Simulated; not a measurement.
# TiGe8Mo3: the cost of one run

Method: DFT PBE, scalar-relativistic, plane waves, PAW.

## Step 1: Starting point

The structure is tetragonal, space group P4/mmm (No. 123). The conventional cell has a = 4.729 Å, b = 4.729 Å, c = 8.349 Å, α = 90.00°, β = 90.00°, γ = 90.00°. Around Ti (site symmetry 4/mmm) lie 10 Ge at 2.72 to 2.81 Å. Ge (site symmetry 4mm) is surrounded by 5 Ge at 2.73 to 2.78 Å and 4 Mo at 2.73 Å and 1 Ti at 2.81 Å. Around Ge (site symmetry 2mm) lie 5 Ge at 2.71 to 2.79 Å and 3 Mo at 2.72 to 2.82 Å and 2 Ti at 2.72 Å. Around Ge (site symmetry 4mm) lie 5 Ge at 2.69 to 2.79 Å and 5 Mo at 2.72 to 2.83 Å. Mo (site symmetry mmm) is surrounded by 10 Ge at 2.72 to 2.82 Å. Mo (site symmetry 4/mmm) has 10 Ge at 2.72 to 2.83 Å as nearest neighbours.

Structure file:

```
Ti Ge Mo
1.0
     4.72888    0.00000    0.00000
     0.00000    4.72888    0.00000
     0.00000    0.00000    8.34852
Ti Ge Mo
1 8 3
Direct
  0.00000 0.00000 0.00000
  0.00000 0.00000 0.66325
  0.00000 0.50000 0.16213
  0.50000 0.00000 0.16213
  0.50000 0.50000 0.66094
  0.00000 0.00000 0.33675
  0.00000 0.50000 0.83787
  0.50000 0.00000 0.83787
  0.50000 0.50000 0.33906
  0.00000 0.50000 0.50000
  0.50000 0.00000 0.50000
  0.50000 0.50000 0.00000
```

It is the end of an earlier relaxation with the same method, from a generated guess; it needn't be the stable form of this composition. At a tolerance of 0.05 Å it has space group P4/mmm (No. 123); it has 15.56 Å³/atom, an uncorrected energy of -0.18 eV/atom over the elements.

## Step 2: Electronic structure at the relaxed geometry

Contents of input.yaml:

```yaml
crystal:
  lattice:
    - [4.7288831327, 0.0, 0.0]
    - [0.0, 4.7288831327, 0.0]
    - [0.0, 0.0, 8.3485172786]
  atoms:
    - { symbol: Ti, position: [0.0, 0.0, 0.0] }
    - { symbol: Ge, position: [0.0, 0.0, 0.6632510214] }
    - { symbol: Ge, position: [0.0, 0.5, 0.1621302031] }
    - { symbol: Ge, position: [0.5, 0.0, 0.1621302031] }
    - { symbol: Ge, position: [0.5, 0.5, 0.6609406457] }
    - { symbol: Ge, position: [0.0, 0.0, 0.3367489786] }
    - { symbol: Ge, position: [0.0, 0.5, 0.8378697969] }
    - { symbol: Ge, position: [0.5, 0.0, 0.8378697969] }
    - { symbol: Ge, position: [0.5, 0.5, 0.3390593543] }
    - { symbol: Mo, position: [0.0, 0.5, 0.5] }
    - { symbol: Mo, position: [0.5, 0.0, 0.5] }
    - { symbol: Mo, position: [0.5, 0.5, 0.0] }
basis:
  ecutwfc: 420
kpoints:
  mp_grid: { grid: [8, 8, 6] }
  band_path:
    path:
      - [[0.0, 0.0, 0.0], [0.0, 0.5, 0.0], [0.5, 0.5, 0.0], [0.0, 0.0, 0.0], [0.0, 0.0, 0.5], [0.0, 0.5, 0.5], [0.5, 0.5, 0.5], [0.0, 0.0, 0.5]]
      - [[0.0, 0.5, 0.0], [0.0, 0.5, 0.5]]
      - [[0.5, 0.5, 0.0], [0.5, 0.5, 0.5]]
    npoints: 10
hamiltonian:
  xc: pbe
scf:
  occupations: { method: gaussian, width: 0.1 }
  n_extra_bands: 30
output:
  forces: true
  stress: true
  eigenvalues: true
  populations: true
  dos: { projected: true, de: 0.02, nscf_kmesh: { grid: [10, 10, 8] } }
  bader: false
  write_density: true
  write_potential: true
  elf: true
  volumetric_format: npy
```

Run with:

```console
> dft run input.yaml --threads 1 --pin off --max-ram 2560MiB --backend cpu --events-out ev --progress --plain --runs-dir out
```

What time and memory should one allow on 1 thread of Intel Xeon Platinum 8488C (Sapphire Rapids), shared host?

About 2.8 min, with a peak of 1.6 GiB.
